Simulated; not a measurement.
**C2H6InN: an energy map over angle H6–N1–C2 and angle H7–C2–C3**

Aim: map the energy of C₂H₆InN, SMILES NC=[CH][InH2] over two coordinates, and find its wells, ridges and stiffness.

Computed with an electronic-structure code. Level: RHF/def2-TZVP.

### 1 The starting structure

10 atoms, charge 0, spin multiplicity 1.

Atoms are counted from 1 here; the program's logs count them from 0.

Bond lengths: N1–C2 1.370 Å, N1–H5 1.018 Å, N1–H6 1.023 Å, C2–C3 1.370 Å, C2–H7 1.109 Å, C3–In4 2.127 Å, C3–H8 1.102 Å, In4–H9 1.742 Å, In4–H10 1.762 Å. Angles: C2–N1–H5 119.4°, C2–N1–H6 118.7°, H5–N1–H6 116.2°, N1–C2–C3 127.8°, N1–C2–H7 112.3°, C3–C2–H7 119.9°, C2–C3–In4 125.4°, C2–C3–H8 115.4°, In4–C3–H8 119.2°, C3–In4–H9 122.3°, C3–In4–H10 118.2°, H9–In4–H10 119.5°.

Coordinates:

```
N     1.5614    0.5794   -0.2736
C     1.0346   -0.5017    0.3820
C    -0.2875   -0.7985    0.5855
In   -1.9320    0.2965   -0.2010
H     2.5305    0.5526   -0.5832
H     0.9333    1.1834   -0.8092
H     1.8195   -1.1588    0.8075
H    -0.4816   -1.6905    1.2021
H    -3.5854   -0.1282    0.1468
H    -1.5928    1.6660   -1.2570
```

This geometry comes from a loose relaxation at PBE in a small basis, which is not shown.

### 2 Geometry optimisation

Contents of input.yaml:

```yaml
crystal:
  periodic: [false, false, false]
  atoms:
    - { symbol: "N", position_ang: [1.561381, 0.579406, -0.273598] }
    - { symbol: C, position_ang: [1.034644, -0.501732, 0.382018] }
    - { symbol: C, position_ang: [-0.287501, -0.798532, 0.585549] }
    - { symbol: In, position_ang: [-1.932019, 0.296501, -0.200998] }
    - { symbol: H, position_ang: [2.530464, 0.552582, -0.5832] }
    - { symbol: H, position_ang: [0.933341, 1.183363, -0.809219] }
    - { symbol: H, position_ang: [1.819529, -1.158834, 0.807499] }
    - { symbol: H, position_ang: [-0.481555, -1.690535, 1.202147] }
    - { symbol: H, position_ang: [-3.585444, -0.128211, 0.14677] }
    - { symbol: H, position_ang: [-1.59283, 1.665982, -1.256957] }
basis:
  gaussian: { orbitals: def2-TZVP }
hamiltonian:
  xc: hf
output:
  forces: true
relax:
  f_tol: 0.003
  max_steps: 120
```

The run is started by

```console
$ dft run input.yaml --threads 1 --pin off --max-ram 2560MiB --backend cpu --events-out ev --progress --plain --runs-dir out
```

The program printed:

```text
Warning: RAYON_NUM_THREADS=1 ignored (pool sized by the plan → 1); use --threads N
The last accepted step is kept in <dir> (removed where the run ends without a failure and the disk answers)
Engine: dft, aarch64-unknown-linux-gnu
Functional definition: HF
  exchange = exact_x
  correlation = 0
1456 factors; their error is unknown
mean field evaluation 1: about -8782.1023 eV, gradient 3.7e1 eV
mean field evaluation 2: about -8784.9357 eV, gradient 1.8e1 eV
mean field evaluation 4: about -8785.7801 eV, gradient 8.5e-1 eV
mean field evaluation 8: about -8786.0249 eV, gradient 8.6e-1 eV
mean field evaluation 16: about -8782.3611 eV, gradient 3.7e1 eV
mean field -8786.02565518 eV, -322.8804874457 hartree, gradient 1.9e-5 eV, S^2 0.000000; 0 other end points of the search recorded, 0 dependent functions left out
the calculation of the forces begins
reference -8786.02565518 eV, -322.8804874457 hartree; 23, 23 occupied and 156, 156 virtual orbitals, 1456 factors
relax step   1: F+E_penalty+E_count = -8786.02565518 eV  Δ(F+E_penalty+E_count) = +0.000e0 eV  max|allowed force component| = 1.472e0 eV/Å  Δτ_max = 0.0000 Å  (34 SCF iters, accepted)
these checks for a lower state are left out or cut short: starts, cluster_reference, orbital_swaps, neighbouring_geometries, increment
1456 factors; their error is unknown
mean field -8786.13072056 eV, -322.8843485272 hartree, gradient 1.6e-5 eV, S^2 0.000000; 0 other end points of the search recorded, 0 dependent functions left out
the calculation of the forces begins
reference -8786.13072056 eV, -322.8843485272 hartree; 23, 23 occupied and 156, 156 virtual orbitals, 1456 factors
relax step   2: F+E_penalty+E_count = -8786.13072056 eV  Δ(F+E_penalty+E_count) = -1.051e-1 eV  max|allowed force component| = 3.974e-1 eV/Å  Δτ_max = 0.0558 Å  (33 SCF iters, accepted)
these checks for a lower state are left out or cut short: starts, cluster_reference, orbital_swaps, neighbouring_geometries, increment
1456 factors; their error is unknown
mean field -8786.13682534 eV, -322.8845728738 hartree, gradient 1.4e-5 eV, S^2 0.000000; 0 other end points of the search recorded, 0 dependent functions left out
the calculation of the forces begins
reference -8786.13682534 eV, -322.8845728738 hartree; 23, 23 occupied and 156, 156 virtual orbitals, 1456 factors
relax step   3: F+E_penalty+E_count = -8786.13682534 eV  Δ(F+E_penalty+E_count) = -6.105e-3 eV  max|allowed force component| = 1.126e-1 eV/Å  Δτ_max = 0.0407 Å  (32 SCF iters, accepted)
these checks for a lower state are left out or cut short: starts, cluster_reference, orbital_swaps, neighbouring_geometries, increment
1456 factors; their error is unknown
mean field evaluation 32: about -8786.1388 eV, gradient 8.6e-1 eV
mean field -8786.13952805 eV, -322.8846721965 hartree, gradient 1.3e-5 eV, S^2 0.000000; 0 other end points of the search recorded, 0 dependent functions left out
the calculation of the forces begins
reference -8786.13952805 eV, -322.8846721965 hartree; 23, 23 occupied and 156, 156 virtual orbitals, 1456 factors
relax step   4: F+E_penalty+E_count = -8786.13952805 eV  Δ(F+E_penalty+E_count) = -2.703e-3 eV  max|allowed force component| = 9.383e-2 eV/Å  Δτ_max = 0.0250 Å  (33 SCF iters, accepted)
these checks for a lower state are left out or cut short: starts, cluster_reference, orbital_swaps, neighbouring_geometries, increment
1456 factors; their error is unknown
mean field -8786.14033940 eV, -322.8847020130 hartree, gradient 1.3e-5 eV, S^2 0.000000; 0 other end points of the search recorded, 0 dependent functions left out
the calculation of the forces begins
reference -8786.14033940 eV, -322.8847020130 hartree; 23, 23 occupied and 156, 156 virtual orbitals, 1456 factors
relax step   5: F+E_penalty+E_count = -8786.14033940 eV  Δ(F+E_penalty+E_count) = -8.113e-4 eV  max|allowed force component| = 6.430e-2 eV/Å  Δτ_max = 0.0089 Å  (34 SCF iters, accepted)
these checks for a lower state are left out or cut short: starts, cluster_reference, orbital_swaps, neighbouring_geometries, increment
1456 factors; their error is unknown
mean field -8786.14115792 eV, -322.8847320932 hartree, gradient 1.3e-5 eV, S^2 0.000000; 0 other end points of the search recorded, 0 dependent functions left out
the calculation of the forces begins
reference -8786.14115792 eV, -322.8847320932 hartree; 23, 23 occupied and 156, 156 virtual orbitals, 1456 factors
relax step   6: F+E_penalty+E_count = -8786.14115792 eV  Δ(F+E_penalty+E_count) = -8.185e-4 eV  max|allowed force component| = 2.554e-2 eV/Å  Δτ_max = 0.0135 Å  (33 SCF iters, accepted)
these checks for a lower state are left out or cut short: starts, cluster_reference, orbital_swaps, neighbouring_geometries, increment
1456 factors; their error is unknown
mean field -8786.14109991 eV, -322.8847299614 hartree, gradient 1.3e-5 eV, S^2 0.000000; 0 other end points of the search recorded, 0 dependent functions left out
the calculation of the forces begins
reference -8786.14109991 eV, -322.8847299614 hartree; 23, 23 occupied and 156, 156 virtual orbitals, 1456 factors
relax step   7: F+E_penalty+E_count = -8786.14109991 eV  Δ(F+E_penalty+E_count) = +5.801e-5 eV  max|allowed force component| = 1.134e-1 eV/Å  Δτ_max = 0.0162 Å  (33 SCF iters, rejected (line search))
these checks for a lower state are left out or cut short: starts, cluster_reference, orbital_swaps, neighbouring_geometries, increment
1456 factors; their error is unknown
mean field -8786.14146023 eV, -322.8847432029 hartree, gradient 1.3e-5 eV, S^2 0.000000; 0 other end points of the search recorded, 0 dependent functions left out
the calculation of the forces begins
reference -8786.14146023 eV, -322.8847432029 hartree; 23, 23 occupied and 156, 156 virtual orbitals, 1456 factors
relax step   8: F+E_penalty+E_count = -8786.14146023 eV  Δ(F+E_penalty+E_count) = -3.023e-4 eV  max|allowed force component| = 1.016e-2 eV/Å  Δτ_max = 0.0079 Å  (34 SCF iters, accepted)
these checks for a lower state are left out or cut short: starts, cluster_reference, orbital_swaps, neighbouring_geometries, increment
1456 factors; their error is unknown
mean field evaluation 64: about -8786.1415 eV, gradient 7.3e-3 eV
mean field -8786.14150527 eV, -322.8847448580 hartree, gradient 1.3e-5 eV, S^2 0.000000; 0 other end points of the search recorded, 0 dependent functions left out
the calculation of the forces begins
reference -8786.14150527 eV, -322.8847448580 hartree; 23, 23 occupied and 156, 156 virtual orbitals, 1456 factors
relax step   9: F+E_penalty+E_count = -8786.14150527 eV  Δ(F+E_penalty+E_count) = -4.504e-5 eV  max|allowed force component| = 5.463e-3 eV/Å  Δτ_max = 0.0058 Å  (34 SCF iters, accepted)
these checks for a lower state are left out or cut short: starts, cluster_reference, orbital_swaps, neighbouring_geometries, increment
1456 factors; their error is unknown
mean field -8786.14150894 eV, -322.8847449928 hartree, gradient 1.3e-5 eV, S^2 0.000000; 0 other end points of the search recorded, 0 dependent functions left out
the calculation of the forces begins
reference -8786.14150894 eV, -322.8847449928 hartree; 23, 23 occupied and 156, 156 virtual orbitals, 1456 factors
relax step  10: F+E_penalty+E_count = -8786.14150894 eV  Δ(F+E_penalty+E_count) = -3.670e-6 eV  max|allowed force component| = 7.237e-3 eV/Å  Δτ_max = 0.0027 Å  (34 SCF iters, accepted)
these checks for a lower state are left out or cut short: starts, cluster_reference, orbital_swaps, neighbouring_geometries, increment
1456 factors; their error is unknown
mean field -8786.14151168 eV, -322.8847450935 hartree, gradient 1.3e-5 eV, S^2 0.000000; 0 other end points of the search recorded, 0 dependent functions left out
the calculation of the forces begins
reference -8786.14151168 eV, -322.8847450935 hartree; 23, 23 occupied and 156, 156 virtual orbitals, 1456 factors
relax step  11: F+E_penalty+E_count = -8786.14151168 eV  Δ(F+E_penalty+E_count) = -2.738e-6 eV  max|allowed force component| = 2.509e-3 eV/Å  Δτ_max = 0.0009 Å  (34 SCF iters, accepted)
1456 factors; their error is unknown
mean field evaluation 96: about -8786.1415 eV, gradient 2.4e-5 eV
mean field -8786.14151168 eV, -322.8847450935 hartree, gradient 1.3e-5 eV, S^2 0.000000; 1 other end points of the search recorded, 0 dependent functions left out
the calculation of the forces begins
reference -8786.14151168 eV, -322.8847450935 hartree; 23, 23 occupied and 156, 156 virtual orbitals, 1456 factors
Total energy: -8786.14151168 eV, -322.8847450935 hartree
Atom 0 at     1.582533     0.600602    -0.231288 Å, force    -0.002509     0.001487    -0.000161 eV/Å
Atom 1 at     1.026113    -0.488488     0.396138 Å, force     0.000230     0.000317    -0.001060 eV/Å
Atom 2 at    -0.267357    -0.778745     0.548589 Å, force     0.000503    -0.000563     0.000188 eV/Å
Atom 3 at    -1.935049     0.311089    -0.208315 Å, force    -0.000451     0.000684    -0.001116 eV/Å
Atom 4 at     2.506865     0.488306    -0.573752 Å, force     0.000641    -0.000185    -0.000010 eV/Å
Atom 5 at     0.996244     1.133564    -0.831293 Å, force     0.001159    -0.000695     0.000790 eV/Å
Atom 6 at     1.775540    -1.129114     0.835449 Å, force    -0.000115    -0.001043     0.000058 eV/Å
Atom 7 at    -0.457108    -1.661287     1.134954 Å, force     0.000422     0.000098     0.000980 eV/Å
Atom 8 at    -3.558669    -0.163363     0.179972 Å, force     0.000126    -0.000135     0.000270 eV/Å
Atom 9 at    -1.669103     1.687424    -1.250443 Å, force    -0.000007     0.000035     0.000061 eV/Å
Dipole moment:     0.412638    -0.054282    -0.154652 e Å
```

Wall time 65 s (1 thread of Arm Neoverse V2, shared host); peak memory 0.42 GiB.

Relaxation path:

| step | energy from step 1 (eV) | largest force component (eV/Å) |
| --- | --- | --- |
| 1 | 0.0000 | 1.4716 |
| 2 | -0.1051 | 0.3974 |
| 3 | -0.1112 | 0.1126 |
| 4 | -0.1139 | 0.0938 |
| 5 | -0.1147 | 0.0643 |
| 6 | -0.1155 | 0.0255 |
| 7 | -0.1154 | 0.1134 |
| 8 | -0.1158 | 0.0102 |
| 9 | -0.1159 | 0.0055 |
| 10 | -0.1159 | 0.0072 |
| 11 | -0.1159 | 0.0025 |

Close pairs (by a distance rule), those that changed most:

| bond | before (Å) | after (Å) | change (Å) |
| --- | --- | --- | --- |
| C2–C3 | 1.370 | 1.334 | -0.036 |
| C2–H7 | 1.109 | 1.079 | -0.029 |
| N1–H6 | 1.023 | 0.994 | -0.029 |
| N1–H5 | 1.018 | 0.992 | -0.026 |
| C3–H8 | 1.102 | 1.076 | -0.025 |
| In4–H10 | 1.762 | 1.747 | -0.016 |
| In4–H9 | 1.742 | 1.736 | -0.007 |
| N1–C2 | 1.370 | 1.375 | +0.005 |

### 3 Setting up the map

First coordinate, angle H6–N1–C2: 15 values from 82.5 to 152.5 °. Second coordinate, angle H7–C2–C3: 15 values from 84.8 to 154.8 °.

Nothing else is relaxed (all other coordinates rigid). Energies count from the relaxed molecule at the same level.

Below, 3 of the grid's runs; all are launched alike.

[end of part 1 of 2]
